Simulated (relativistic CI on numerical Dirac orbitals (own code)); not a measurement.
# Hs²⁶⁺: one ion under different settings

Aim: see what numerical and physical settings do to the SCF, the total energy and the lowest levels of Hs²⁶⁺.

The numbers are computed with relativistic CI on numerical Dirac orbitals (own code) version 3 (Dirac-Coulomb-Breit CI, KLI orbitals optimised for each configuration, model QED (radiative potential, 1s self-energy scaled to tabulated hydrogen-like ionisation energies), numerical settings as typed), except any that are marked as measured or tabulated.

**1. The atom as given**

- ion: Hs²⁶⁺ (Hs XXVII)
- nuclear charge: 108
- electrons: 82
- isotope: A = 269

**2. The usual input**

Settings of the run:

```ini
atom Hs  Z=108  charge=26  electrons=82
nucleus A=269  rms_radius_fm=5.9666
hamiltonian dirac-coulomb  breit=on  qed=on  c_scale=1
orbitals kli  potential=per-configuration
slater_scale 1
correlation none
mixing on
grid step=0.0125 r_max=9.6
scf mixing=0.4 start=green max_iterations=150 tolerance=2e-08 node_fill=0.05
configurations
  [Xe] 4f14 5d10 5f2 6s2
  [Xe] 4f14 5d10 5f4
  [Xe] 4f14 5d10 5f3 6s
  [Xe] 4f14 5d10 5f2 6s 6p
  [Xe] 4f14 5d10 6s2 6p2
end
```

Command:

```
> python run_levels.py task.json out
```

task.json lists these runs, among others, and the program works through them in turn.

Main fields of the result record, rounded:

```text
{
  "status": "converged",
  "levels [i, E_cm, J2, conf, term, w_term, w_jj]": [
    [0, 0, 8, "5f3 6s", "5I*", 0.7209, 0.9144],
    [1, 11925.453, 10, "5f3 6s", "5I*", 0.4449, 0.8731],
    [2, 20726.767, 8, "5f2 6s2", "3H", 0.3163, 0.5552],
    [3, 30164.761, 2, "5f3 6s", "5F*", 0.5062, 0.8915],
    [4, 32373.695, 8, "5f2 6s2", "3H", 0.4872, 0.5959],
    [5, 35225.897, 4, "5f3 6s", "5F*", 0.299, 0.8886],
    [6, 39582.372, 4, "5f2 6s2", "3F", 0.4814, 0.6258],
    [7, 46122.11, 4, "5f3 6s", "5G*", 0.6022, 0.8637],
    [8, 47897.545, 12, "5f3 6s", "5I*", 0.7802, 0.9193],
    [9, 52409.913, 10, "5f3 6s", "5I*", 0.4773, 0.8437],
    [10, 52685.231, 4, "5f2 6s2", "3F", 0.251, 0.6202],
    [11, 52869.346, 6, "5f3 6s", "5G*", 0.3167, 0.7993],
    [12, 60317.604, 10, "5f4", "5I", 0.7237, 0.8829],
    [13, 64177.439, 8, "5f3 6s", "3G*", 0.3275, 0.9142],
    "... 16 more rows left out ..."
  ],
  "total_energy [Ha]": -42462.004557,
  "n_levels_all": 345,
  "overlap": 4.15846e-11,
  "scf_iterations": [12, 12, 12, 12, 12],
  "orbital_energies [Ha]": {"1s": -6394.19, "2s": -1296.62, "2p1/2": -1261.43, "2p3/2": -937.749, "3s": -362.764, "3p1/2": -345.831, "3p3/2": -268.206, "3d3/2": -241.783, "3d5/2": -227.917, "4s": -119.609, "4p1/2": -111.455, "4p3/2": -89.4957, "4d3/2": -76.8089, "4d5/2": -73.1044, "4f5/2": -56.5084, "4f7/2": -55.4274, "5s": -47.6287, "5p1/2": -44.0128, "5p3/2": -37.5024, "5d3/2": -32.0831, "5d5/2": -31.0517, "5f5/2": -24.4584, "5f7/2": -24.1988, "6s": -24.6213},
  "configurations [conf, odd, states, E_av_Ha, breit_Ha, qed_Ha]": [
    ["5f2 6s2", 0, 91, -42580.04396, 68.87, 49.64],
    ["5f4", 0, 1001, -42579.6042, 68.82, 49.59],
    ["5f3 6s", 1, 728, -42579.87459, 68.84, 49.61],
    ["5f2 6s 6p", 1, 1092, -42576.94788, 68.87, 49.62],
    ["6s2 6p2", 0, 15, -42574.04763, 68.92, 49.65]
  ],
  "scf_steps of the first configuration [iteration, E_Ha, residual, outer_eigenvalue_Ha]": [
    [1, -42040.73116, 8.69, -40.97],
    [2, -42465.5288, 4.13, -31.64],
    [3, -42578.05015, 0.448, -24.73],
    [4, -42579.81553, 0.185, -24.94],
    [5, -42579.93524, 0.114, -24.48],
    [6, -42580.04378, 0.00467, -24.63],
    [7, -42580.04407, 0.00102, -24.62],
    [8, -42580.04396, 6.23e-05, -24.62],
    [9, -42580.04396, 2.24e-05, -24.62],
    [10, -42580.04396, 8.75e-07, -24.62],
    [11, -42580.04396, 5.9e-08, -24.62],
    [12, -42580.04396, 7.18e-09, -24.62]
  ]
}
```

It took 0.45 s on 1 thread, shared host.

**3. End of the grid 14.4**

Changes to the settings of step 2:

```diff
@@ -7,3 +7,3 @@
 mixing on
-grid step=0.0125 r_max=9.6
+grid step=0.0125 r_max=14.4
 scf mixing=0.4 start=green max_iterations=150 tolerance=2e-08 node_fill=0.05
```

Main fields:

```text
{
  "status": "converged",
  "levels [i, E_cm, J2, conf, term, w_term]": [
    [0, 0, 8, "5f3 6s", "5I*", 0.7209],
    [1, 11925.453, 10, "5f3 6s", "5I*", 0.4449],
    [2, 20726.767, 8, "5f2 6s2", "3H", 0.3163],
    [3, 30164.761, 2, "5f3 6s", "5F*", 0.5062],
    [4, 32373.695, 8, "5f2 6s2", "3H", 0.4872],
    [5, 35225.897, 4, "5f3 6s", "5F*", 0.299],
    [6, 39582.372, 4, "5f2 6s2", "3F", 0.4814],
    [7, 46122.11, 4, "5f3 6s", "5G*", 0.6022],
    "... 22 more rows left out ..."
  ],
  "total_energy [Ha]": -42462.004557,
  "n_levels_all": 345,
  "overlap": 4.15849e-11,
  "scf_iterations": [12, 12, 12, 12, 12],
  "orbital_energies [Ha]": {"1s": -6394.19, "2s": -1296.62, "2p1/2": -1261.43, "2p3/2": -937.749, "3s": -362.764, "3p1/2": -345.831, "3p3/2": -268.206, "3d3/2": -241.783, "3d5/2": -227.917, "4s": -119.609, "4p1/2": -111.455, "4p3/2": -89.4957, "4d3/2": -76.8089, "4d5/2": -73.1044, "4f5/2": -56.5084, "4f7/2": -55.4274, "5s": -47.6287, "5p1/2": -44.0128, "5p3/2": -37.5024, "5d3/2": -32.0831, "5d5/2": -31.0517, "5f5/2": -24.4584, "5f7/2": -24.1988, "6s": -24.6213},
  "configurations [conf, odd, states, E_av_Ha, breit_Ha, qed_Ha]": [
    ["5f2 6s2", 0, 91, -42580.04396, 68.87, 49.64],
    ["5f4", 0, 1001, -42579.6042, 68.82, 49.59],
    ["5f3 6s", 1, 728, -42579.87459, 68.84, 49.61],
    ["5f2 6s 6p", 1, 1092, -42576.94788, 68.87, 49.62],
    ["6s2 6p2", 0, 15, -42574.04763, 68.92, 49.65]
  ],
  "scf_steps of the first configuration [iteration, E_Ha, residual, outer_eigenvalue_Ha]": [
    [1, -42040.73116, 8.69, -40.97],
    [2, -42465.5288, 4.13, -31.64],
    [3, -42578.05015, 0.448, -24.73],
    [4, -42579.81516, 0.185, -24.94],
    [5, -42579.93516, 0.114, -24.48],
    [6, -42580.04378, 0.00467, -24.63],
    [7, -42580.04407, 0.00103, -24.62],
    [8, -42580.04396, 6.23e-05, -24.62],
    [9, -42580.04396, 2.24e-05, -24.62],
    [10, -42580.04396, 8.69e-07, -24.62],
    [11, -42580.04396, 5.85e-08, -24.62],
    [12, -42580.04396, 7.21e-09, -24.62]
  ]
}
```

Run time: 0.45 s. Hardware: 1 thread, shared host.

**4. Iteration limit 20**

Changes to the settings of step 3:

```diff
@@ -7,4 +7,4 @@
 mixing on
-grid step=0.0125 r_max=14.4
-scf mixing=0.4 start=green max_iterations=150 tolerance=2e-08 node_fill=0.05
+grid step=0.0125 r_max=9.6
+scf mixing=0.4 start=green max_iterations=20 tolerance=2e-08 node_fill=0.05
 configurations
```

Main fields:

```text
{
  "status": "converged",
  "levels [i, E_cm, J2, conf, term, w_term]": [
    [0, 0, 8, "5f3 6s", "5I*", 0.7209],
    [1, 11925.453, 10, "5f3 6s", "5I*", 0.4449],
    [2, 20726.767, 8, "5f2 6s2", "3H", 0.3163],
    [3, 30164.761, 2, "5f3 6s", "5F*", 0.5062],
    [4, 32373.695, 8, "5f2 6s2", "3H", 0.4872],
    [5, 35225.897, 4, "5f3 6s", "5F*", 0.299],
    [6, 39582.372, 4, "5f2 6s2", "3F", 0.4814],
    [7, 46122.11, 4, "5f3 6s", "5G*", 0.6022],
    "... 22 more rows left out ..."
  ],
  "total_energy [Ha]": -42462.004557,
  "n_levels_all": 345,
  "overlap": 4.15846e-11,
  "scf_iterations": [12, 12, 12, 12, 12],
  "orbital_energies [Ha]": {"1s": -6394.19, "2s": -1296.62, "2p1/2": -1261.43, "2p3/2": -937.749, "3s": -362.764, "3p1/2": -345.831, "3p3/2": -268.206, "3d3/2": -241.783, "3d5/2": -227.917, "4s": -119.609, "4p1/2": -111.455, "4p3/2": -89.4957, "4d3/2": -76.8089, "4d5/2": -73.1044, "4f5/2": -56.5084, "4f7/2": -55.4274, "5s": -47.6287, "5p1/2": -44.0128, "5p3/2": -37.5024, "5d3/2": -32.0831, "5d5/2": -31.0517, "5f5/2": -24.4584, "5f7/2": -24.1988, "6s": -24.6213},
  "configurations [conf, odd, states, E_av_Ha, breit_Ha, qed_Ha]": [
    ["5f2 6s2", 0, 91, -42580.04396, 68.87, 49.64],
    ["5f4", 0, 1001, -42579.6042, 68.82, 49.59],
    ["5f3 6s", 1, 728, -42579.87459, 68.84, 49.61],
    ["5f2 6s 6p", 1, 1092, -42576.94788, 68.87, 49.62],
    ["6s2 6p2", 0, 15, -42574.04763, 68.92, 49.65]
  ],
  "scf_steps of the first configuration [iteration, E_Ha, residual, outer_eigenvalue_Ha]": [
    [1, -42040.73116, 8.69, -40.97],
    [2, -42465.5288, 4.13, -31.64],
    [3, -42578.05015, 0.448, -24.73],
    [4, -42579.81553, 0.185, -24.94],
    [5, -42579.93524, 0.114, -24.48],
    [6, -42580.04378, 0.00467, -24.63],
    [7, -42580.04407, 0.00102, -24.62],
    [8, -42580.04396, 6.23e-05, -24.62],
    [9, -42580.04396, 2.24e-05, -24.62],
    [10, -42580.04396, 8.75e-07, -24.62],
    [11, -42580.04396, 5.9e-08, -24.62],
    [12, -42580.04396, 7.18e-09, -24.62]
  ]
}
```

It took 0.45 s on 1 thread, shared host.

**5. Node fill 0.01**

Changes to the settings of step 4:

```diff
@@ -8,3 +8,3 @@
 grid step=0.0125 r_max=9.6
-scf mixing=0.4 start=green max_iterations=20 tolerance=2e-08 node_fill=0.05
+scf mixing=0.4 start=green max_iterations=150 tolerance=2e-08 node_fill=0.01
 configurations
```

Main fields:

```text
{
  "status": "converged",
  "levels [i, E_cm, J2, conf, term, w_term]": [
    [0, 0, 8, "5f3 6s", "5I*", 0.7213],
    [1, 11920.027, 10, "5f3 6s", "5I*", 0.4456],
    [2, 20757.219, 8, "5f2 6s2", "3H", 0.3194],
    [3, 30181.723, 2, "5f3 6s", "5F*", 0.5067],
    [4, 32369.347, 8, "5f2 6s2", "3H", 0.4842],
    [5, 35242.628, 4, "5f3 6s", "5F*", 0.2996],
    [6, 39598.985, 4, "5f2 6s2", "3F", 0.4846],
    [7, 46142.137, 4, "5f3 6s", "5G*", 0.6027],
    "... 22 more rows left out ..."
  ],
  "total_energy [Ha]": -42461.980006,
  "n_levels_all": 345,
  "overlap": 4.13333e-11,
  "scf_iterations": [12, 12, 12, 12, 12],
  "orbital_energies [Ha]": {"1s": -6394.9, "2s": -1297.04, "2p1/2": -1261.89, "2p3/2": -938.143, "3s": -362.969, "3p1/2": -346.052, "3p3/2": -268.397, "3d3/2": -241.993, "3d5/2": -228.115, "4s": -119.702, "4p1/2": -111.554, "4p3/2": -89.5803, "4d3/2": -76.8976, "4d5/2": -73.1887, "4f5/2": -56.5935, "4f7/2": -55.5104, "5s": -47.6672, "5p1/2": -44.0522, "5p3/2": -37.5309, "5d3/2": -32.1115, "5d5/2": -31.0781, "5f5/2": -24.4825, "5f7/2": -24.2223, "6s": -24.6396},
  "configurations [conf, odd, states, E_av_Ha, breit_Ha, qed_Ha]": [
    ["5f2 6s2", 0, 91, -42580.04434, 68.89, 49.64],
    ["5f4", 0, 1001, -42579.60426, 68.84, 49.59],
    ["5f3 6s", 1, 728, -42579.87487, 68.86, 49.62],
    ["5f2 6s 6p", 1, 1092, -42576.94791, 68.89, 49.62],
    ["6s2 6p2", 0, 15, -42574.04747, 68.94, 49.66]
  ],
  "scf_steps of the first configuration [iteration, E_Ha, residual, outer_eigenvalue_Ha]": [
    [1, -42040.73116, 8.68, -40.97],
    [2, -42465.00265, 4.12, -31.65],
    [3, -42578.16477, 0.447, -24.75],
    [4, -42579.82138, 0.184, -24.95],
    [5, -42579.96221, 0.114, -24.49],
    [6, -42580.04344, 0.0046, -24.64],
    [7, -42580.04458, 0.00106, -24.64],
    [8, -42580.04435, 6.12e-05, -24.64],
    [9, -42580.04434, 2.25e-05, -24.64],
    [10, -42580.04434, 8.95e-07, -24.64],
    [11, -42580.04434, 4.42e-08, -24.64],
    [12, -42580.04434, 8e-09, -24.64]
  ]
}
```

It took 0.45 s on 1 thread, shared host.

**6. Potential mixing 1.8**

Changes to the settings of step 5:

```diff
@@ -8,3 +8,3 @@
 grid step=0.0125 r_max=9.6
-scf mixing=0.4 start=green max_iterations=150 tolerance=2e-08 node_fill=0.01
+scf mixing=1.8 start=green max_iterations=83 tolerance=2e-08 node_fill=0.05
 configurations
```

Main fields:

```text
{
  "status": "converged",
  "levels [i, E_cm, J2, conf, term, w_term]": [
    [0, 0, 8, "5f3 6s", "5I*", 0.7209],
    [1, 11925.453, 10, "5f3 6s", "5I*", 0.4449],
    [2, 20726.773, 8, "5f2 6s2", "3H", 0.3163],
    [3, 30164.761, 2, "5f3 6s", "5F*", 0.5062],
    [4, 32373.704, 8, "5f2 6s2", "3H", 0.4872],
    [5, 35225.897, 4, "5f3 6s", "5F*", 0.299],
    [6, 39582.38, 4, "5f2 6s2", "3F", 0.4814],
    [7, 46122.11, 4, "5f3 6s", "5G*", 0.6022],
    "... 22 more rows left out ..."
  ],
  "total_energy [Ha]": -42462.004557,
  "n_levels_all": 345,
  "overlap": 4.15811e-11,
  "scf_iterations": [15, 14, 16, 13, 13],
  "orbital_energies [Ha]": {"1s": -6394.19, "2s": -1296.62, "2p1/2": -1261.43, "2p3/2": -937.749, "3s": -362.764, "3p1/2": -345.831, "3p3/2": -268.206, "3d3/2": -241.783, "3d5/2": -227.917, "4s": -119.609, "4p1/2": -111.455, "4p3/2": -89.4957, "4d3/2": -76.8089, "4d5/2": -73.1044, "4f5/2": -56.5084, "4f7/2": -55.4274, "5s": -47.6287, "5p1/2": -44.0128, "5p3/2": -37.5024, "5d3/2": -32.0831, "5d5/2": -31.0517, "5f5/2": -24.4584, "5f7/2": -24.1988, "6s": -24.6213},
  "configurations [conf, odd, states, E_av_Ha, breit_Ha, qed_Ha]": [
    ["5f2 6s2", 0, 91, -42580.04396, 68.87, 49.64],
    ["5f4", 0, 1001, -42579.6042, 68.82, 49.59],
    ["5f3 6s", 1, 728, -42579.87459, 68.84, 49.61],
    ["5f2 6s 6p", 1, 1092, -42576.94788, 68.87, 49.62],
    ["6s2 6p2", 0, 15, -42574.04763, 68.92, 49.65]
  ],
  "scf_steps of the first configuration [iteration, E_Ha, residual, outer_eigenvalue_Ha]": [
    [1, -42040.73116, 8.69, -40.97],
    [2, -39802.94583, 27.5, -13.63],
    [3, -42564.67287, 1.68, -29.11],
    [4, -42573.05322, 1.39, -27.07],
    [5, -42579.54891, 0.387, -25.16],
    [6, -42579.9681, 0.17, -24.04],
    [7, -42579.98186, 0.154, -24.07],
    [8, -42579.96588, 0.152, -24.2],
    [9, -42580.04121, 0.0203, -24.55],
    [10, -42580.04367, 0.0012, -24.63],
    [11, -42580.04395, 0.000455, -24.62],
    [12, -42580.04398, 0.000333, -24.62],
    [13, -42580.04396, 2.08e-05, -24.62],
    [14, -42580.04396, 5.97e-07, -24.62],
    [15, -42580.04396, 1.93e-08, -24.62]
  ]
}
```

Run time: 0.53 s. Hardware: 1 thread, shared host.

The value lies outside the usual range, yet the result is unchanged in this case.

**7. The runs side by side**

| setting | total energy less usual (Ha) | largest shift of a level among the lowest eight of both runs, same label and place (cm⁻¹) | SCF iterations | time | lowest level | kind of change |
| --- | --- | --- | --- | --- | --- | --- |
| usual | 0 | 0 | 60 | 0.45 s | 5f3 6s 5I°4 | - |
| end of the grid 14.4 | 0 | 0 | 60 | 0.45 s | 5f3 6s 5I°4 | numerical |
| iteration limit 20 | 0 | 0 | 60 | 0.45 s | 5f3 6s 5I°4 | numerical |
| node fill 0.01 | 0.0246 | 30.5 | 60 | 0.45 s | 5f3 6s 5I°4 | numerical |
| potential mixing 1.8 | 0 | 0.00857 | 71 | 0.53 s | 5f3 6s 5I°4 | extreme, harmless here |

**8. What came out**

| quantity | value |
| --- | --- |
| lowest level, usual settings | 5f3 6s 5I°4 |
| total energy | -42462.0046 Ha |
| first excitation | 11925.5 cm⁻¹ |

Among the runs whose levels can be followed, they move most under «node fill 0.01» (numerical), by up to 30.5 cm⁻¹. No visible change in the result comes from «end of the grid 14.4» or «iteration limit 20» or «potential mixing 1.8». Only the listed configurations are in the model. The computed lowest level is not of the first configuration typed, so it may not be the ion's true ground level. Low levels that differ in the count of f electrons can be misplaced by several ten thousand cm⁻¹.
